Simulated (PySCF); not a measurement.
**One shape, several levels: CH8BNSi (SMILES BN(C)[SiH3])**

We compute a comparison of 6 runs (HF/3-21G, M06-L/6-31G*, PBE0/6-31G*, SVWN5/6-31G*, wB97X/6-31G*, SCS-MP2/6-31G*) of CH8BNSi. Input form: a Python script.

The calculation is run with PySCF 2.14.0.

2 further runs of the same task are left out: 2 set aside as unsound or not needed.

### 1 Starting point

CH8BNSi: 12 atoms, total charge 0, spin state singlet. SMILES: `BN(C)[SiH3]`. The coordinates come from a PBE0-D4/def2-TZVP relaxation.

Bond lengths: B1–N2 1.396 Å, N2–C3 1.458 Å, N2–Si4 1.751 Å, B1–H5 1.197 Å, B1–H6 1.200 Å, C3–H7 1.090 Å, C3–H8 1.095 Å, C3–H9 1.095 Å, Si4–H10 1.488 Å, Si4–H11 1.479 Å, Si4–H12 1.488 Å. Some angles: B1–N2–C3 121.9°, B1–N2–Si4 122.4°, C3–N2–Si4 115.8°, N2–B1–H5 119.3°, N2–B1–H6 119.3°, N2–C3–H7 109.8°, N2–C3–H8 111.1°, N2–C3–H9 111.1°, N2–Si4–H10 109.3°, N2–Si4–H11 109.3°.

### 2 A single-point energy at HF/3-21G (run 1)

input.xyz reads:

```xyz
12
CH8BNSi
B      0.889800     0.833600     1.104200
N      0.070800     0.136300     0.215000
C     -1.362600    -0.009500     0.440600
Si     0.692900    -0.617800    -1.237300
H      2.061000     0.924100     0.872700
H      0.404800     1.328800     2.083400
H     -1.643400     0.494400     1.365400
H     -1.938000     0.428000    -0.381600
H     -1.644100    -1.064500     0.520900
H      0.397600    -2.076100    -1.200500
H      2.150200    -0.383200    -1.324900
H     -0.002200    -0.049200    -2.424100
```

calc.py reads:

```python
from pyscf import gto

mol = gto.Mole()
mol.atom = 'input.xyz'
mol.verbose = 4
mol.max_memory = 1860
mol.basis = '3-21g'
mol.build()

hf = mol.RHF()
hf.conv_tol = 1e-10
hf.kernel()
if not hf.converged:
    hf = hf.newton().run(hf.mo_coeff, hf.mo_occ)

energy = hf.e_tot
print('E = %.10f Eh' % energy)
```

Command:

```sh
$ OMP_NUM_THREADS=1 python calc.py
```

The program printed:

```text
PySCF version 2.14.0

[INPUT] num. atoms = 12
[INPUT] num. electrons = 40
[INPUT] charge = 0
[INPUT] spin (= nelec alpha-beta = 2S) = 0
[INPUT] symmetry False subgroup None
[INPUT] Mole.unit = angstrom
[INPUT] Symbol           X                Y                Z      unit          X                Y                Z       unit  Magmom
[INPUT]  1 B      0.889800000000   0.833600000000   1.104200000000 AA    1.681478305638   1.575275697437   2.086635586745 Bohr   0.0
[INPUT]  2 N      0.070800000000   0.136300000000   0.215000000000 AA    0.133792609619   0.257569670778   0.406291116781 Bohr   0.0
[INPUT]  3 C     -1.362600000000  -0.009500000000   0.440600000000 AA   -2.574940817332  -0.017952398183   0.832613330483 Bohr   0.0
[INPUT]  4 Si     0.692900000000  -0.617800000000  -1.237300000000 AA    1.309391231711  -1.167472799756  -2.338158133924 Bohr   0.0
[INPUT]  5 H      2.061000000000   0.924100000000   0.872700000000 AA    3.894725542729   1.746295911711   1.649163988908 Bohr   0.0
[INPUT]  6 H      0.404800000000   1.328800000000   2.083400000000 AA    0.764961135224   2.511068074322   3.937055407919 Bohr   0.0
[INPUT]  7 H     -1.643400000000   0.494400000000   1.365400000000 AA   -3.105575913110   0.934280595985   2.580232050481 Bohr   0.0
[INPUT]  8 H     -1.938000000000   0.428000000000  -0.381600000000 AA   -3.662289229407   0.808802781314  -0.721119489134 Bohr   0.0
[INPUT]  9 H     -1.644100000000  -1.064500000000   0.520900000000 AA   -3.106898721397  -2.011613459600   0.984358338286 Bohr   0.0
[INPUT] 10 H      0.397600000000  -2.076100000000  -1.200500000000 AA    0.751355107127  -3.923260407210  -2.268616212540 Bohr   0.0
[INPUT] 11 H      2.150200000000  -0.383200000000  -1.324900000000 AA    4.063289113040  -0.724143050933  -2.503698142436 Bohr   0.0
[INPUT] 12 H     -0.002200000000  -0.049200000000  -2.424100000000 AA   -0.004157397474  -0.092974525329  -4.580885098558 Bohr   0.0

nuclear repulsion = 161.213784748253
number of shells = 38
number of NR pGTOs = 96
number of NR cGTOs = 56
basis = 3-21g
ecp = {}

******** <class 'pyscf.scf.hf.RHF'> ********
method = RHF
initial guess = minao
damping factor = 0
level_shift factor = 0
DIIS = <class 'pyscf.scf.diis.CDIIS'>
diis_start_cycle = 1
diis_space = 8
diis_damp = 0
SCF conv_tol = 1e-10
SCF conv_tol_grad = None
SCF max_cycles = 50
direct_scf = True
direct_scf_tol = 1e-13
Set gradient conv threshold to 1e-05
Initial guess from minao.
init E= -408.463887574998
  HOMO = -0.284894978229023  LUMO = 0.060634547328501  gap/eV = 9.40234
cycle= 1 E= -408.379993408757  delta_E= 0.0839  |g|=  0.3  |ddm|=  2.8
  HOMO = -0.409170096884143  LUMO = 0.150170199706122  gap/eV = 15.22042
cycle= 2 E= -408.416212506699  delta_E= -0.0362  |g|= 0.0848  |ddm|= 0.481
  HOMO = -0.394092263149415  LUMO = 0.159465534411293  gap/eV = 15.06307
cycle= 3 E= -408.418695378441  delta_E= -0.00248  |g|= 0.0272  |ddm|= 0.126
  HOMO = -0.396573539045089  LUMO = 0.159953178739803  gap/eV = 15.14386
cycle= 4 E= -408.418955093547  delta_E= -0.00026  |g|= 0.00323  |ddm|= 0.04
  HOMO = -0.397010720935638  LUMO = 0.159382814447019  gap/eV = 15.14024
cycle= 5 E= -408.418960796792  delta_E= -5.7e-06  |g|= 0.000882  |ddm|= 0.00776
  HOMO = -0.397134681550857  LUMO = 0.159369527957615  gap/eV = 15.14325
cycle= 6 E= -408.418961406107  delta_E= -6.09e-07  |g|= 0.000441  |ddm|= 0.00202
  HOMO = -0.397050040068194  LUMO = 0.159400493813759  gap/eV = 15.14179
cycle= 7 E= -408.418961495248  delta_E= -8.91e-08  |g|= 0.000138  |ddm|= 0.000706
  HOMO = -0.397083854865385  LUMO = 0.159382513828468  gap/eV = 15.14222
cycle= 8 E= -408.418961513973  delta_E= -1.87e-08  |g|= 3.39e-05  |ddm|= 0.00035
  HOMO = -0.397085449582316  LUMO = 0.159378660887661  gap/eV = 15.14216
cycle= 9 E= -408.418961514758  delta_E= -7.85e-10  |g|= 4.85e-06  |ddm|= 7.8e-05
  HOMO = -0.397085921251679  LUMO = 0.15937931847868  gap/eV = 15.14219
cycle= 10 E= -408.418961514775  delta_E= -1.74e-11  |g|= 1.05e-06  |ddm|= 1.44e-05
  HOMO = -0.397086197054585  LUMO = 0.159378910364549  gap/eV = 15.14219
Extra cycle  E= -408.418961514778  delta_E= -2.39e-12  |g|= 4.26e-07  |ddm|= 2.27e-06
converged SCF energy = -408.418961514778
E = -408.4189615148 Eh
```

Run time: 0.8 s. Hardware: 1 thread of Arm Neoverse V2, shared host; peak memory 0.13 GiB.

### 3 A single-point energy at M06-L/6-31G(d) (spherical functions) (run 2)

calc.py reads:

```python
from pyscf import gto, dft

molecule = gto.Mole()
molecule.atom = '''
B        0.889800       0.833600       1.104200
N        0.070800       0.136300       0.215000
C       -1.362600      -0.009500       0.440600
Si       0.692900      -0.617800      -1.237300
H        2.061000       0.924100       0.872700
H        0.404800       1.328800       2.083400
H       -1.643400       0.494400       1.365400
H       -1.938000       0.428000      -0.381600
H       -1.644100      -1.064500       0.520900
H        0.397600      -2.076100      -1.200500
H        2.150200      -0.383200      -1.324900
H       -0.002200      -0.049200      -2.424100
'''
molecule.max_memory = 1860
molecule.charge = 0
molecule.verbose = 4
molecule.basis = '6-31g*'
molecule.spin = 0
molecule.build()

calc0 = dft.RKS(molecule, xc='m06-l')
calc0.conv_tol = 1e-10
calc0.grids.level = 5
calc0.kernel()
if not calc0.converged:
    calc0 = calc0.newton().run(calc0.mo_coeff, calc0.mo_occ)

e_tot = calc0.e_tot
print('E = %.10f Eh' % e_tot)
```

Command:

```sh
$ OMP_NUM_THREADS=1 python calc.py
```

The program printed:

```text
PySCF version 2.14.0

[... 80 lines left out ...]
converged SCF energy = -412.005967684822
E = -412.0059676848 Eh
```

Wall time 35 s (1 thread of Arm Neoverse V2, shared host); peak memory 0.43 GiB.

### 4 The energy at PBE0/6-31G(d) (spherical functions) (run 3)

calc.py reads:

```python
from pyscf import gto, dft

mol = gto.M(
    atom='''
B      1.681478     1.575276     2.086636
N      0.133793     0.257570     0.406291
C     -2.574941    -0.017952     0.832613
Si     1.309391    -1.167473    -2.338158
H      3.894726     1.746296     1.649164
H      0.764961     2.511068     3.937055
H     -3.105576     0.934281     2.580232
H     -3.662289     0.808803    -0.721119
H     -3.106899    -2.011613     0.984358
H      0.751355    -3.923260    -2.268616
H      4.063289    -0.724143    -2.503698
H     -0.004157    -0.092975    -4.580885
''',
    charge=0,
    basis='6-31g*',
    verbose=3,
    unit='bohr',
    max_memory=1860,
)

mf = dft.RKS(mol, xc='pbe0')
mf.grids.level = 5
mf.conv_tol = 1e-10
mf.kernel()
if not mf.converged:
    mf = mf.newton().run(mf.mo_coeff, mf.mo_occ)

e_tot = mf.e_tot
print('E(%s) = %.9f' % ('PBE0', e_tot))
```

Command:

```sh
$ OMP_NUM_THREADS=1 python calc.py
```

The program printed:

```text
converged SCF energy = -411.74088663226
E(PBE0) = -411.740886632
```

Wall time 18 s (1 thread of Arm Neoverse V2, shared host); peak memory 0.4 GiB.

Runs 4 to 5 aren't shown in full; the table further down has their settings and results.

### 5 The energy at SCS-MP2/6-31G(d) (spherical functions) (run 6)

run.py reads:

```python
# BN(C)[SiH3]
from pyscf import gto, mp

mol = gto.Mole()
mol.atom = '''
B      1.681478     1.575276     2.086636
N      0.133793     0.257570     0.406291
C     -2.574941    -0.017952     0.832613
Si     1.309391    -1.167473    -2.338158
H      3.894726     1.746296     1.649164
H      0.764961     2.511068     3.937055
H     -3.105576     0.934281     2.580232
H     -3.662289     0.808803    -0.721119
H     -3.106899    -2.011613     0.984358
H      0.751355    -3.923260    -2.268616
H      4.063289    -0.724143    -2.503698
H     -0.004157    -0.092975    -4.580885
'''
mol.unit = 'bohr'
mol.verbose = 4
mol.basis = '6-31g*'
mol.charge = 0
mol.max_memory = 1860
mol.build()

mf = mol.RHF()
mf.conv_tol = 1e-10
mf.kernel()
if not mf.converged:
    mf = mf.newton().run(mf.mo_coeff, mf.mo_occ)

pt = mp.MP2(mf, frozen=8).run()
etot = mf.e_tot + 1.2 * pt.e_corr_os + pt.e_corr_ss / 3
print('Final energy', etot)
```

Command:

```sh
$ OMP_NUM_THREADS=1 python run.py
```

The program printed:

```text
PySCF version 2.14.0

[... 66 lines left out ...]
converged SCF energy = -410.607946175955
[... 1 line left out ...]
******** <class 'pyscf.mp.mp2.RMP2'> ********
nocc = 12, nmo = 68
frozen orbitals 8
E(RMP2) = -411.054489777957  E_corr = -0.446543602002147
E(SCS-RMP2) = -411.057190938472  E_corr = -0.449244762517178
E_corr(same-spin) = -0.099931799867767
E_corr(oppo-spin) = -0.34661180213438
Final energy -411.0571909384721
```

Wall time 1.6 s (1 thread of Arm Neoverse V2, shared host); peak memory 0.17 GiB.

### 6 All runs side by side

```csv
run,level,integration grid,frozen core orbitals,energy (Eh),dipole moment (D) of the reference,HOMO energy (eV),LUMO energy (eV),wall time
1,HF/3-21G,–,–,-408.418962,1.54,-10.81,4.34,0.8 s
2,M06-L/6-31G* (spherical functions),5,–,-412.005968,1.65,-6.88,-0.26,35 s
3,PBE0/6-31G* (spherical functions),5,–,-411.740887,1.56,-7.84,0.48,18 s
4,SVWN5/6-31G* (spherical functions),5,–,-409.693178,1.72,-6.66,-0.76,11 s
5,wB97X/6-31G* (spherical functions),5,–,-411.984754,1.48,-10.18,2.84,27 s
6,SCS-MP2/6-31G* (spherical functions),–,8,-411.057191,1.27,-10.89,4.04,1.6 s
```

### 7 What came out

| quantity | value |
| --- | --- |
| run 6: total energy | -411.05719 Eh |
| run 6: dipole moment (Hartree–Fock density) | 1.27 D |
| run 6: HOMO energy (Hartree–Fock orbitals) | -10.89 eV |
| run 6: LUMO energy (Hartree–Fock orbitals) | 4.04 eV |
| run 6: HOMO–LUMO gap (Hartree–Fock orbitals) | 14.93 eV |
| run 6: correlation energy (8 core orbitals frozen) | -449.2 mEh |

Over runs 1, 2, 3, 4, 5 the dipole moment (its size) runs from 1.48 D (wB97X/6-31G*) to 1.72 D (SVWN5/6-31G*). Over runs 1, 2, 3, 4, 5 the HOMO–LUMO gap runs from 5.90 eV (SVWN5/6-31G*) to 15.14 eV (HF/3-21G). The two ends differ in method and basis. Totals of different functionals can't be ranked against each other. All runs together took 93 s, the longest 35 s.
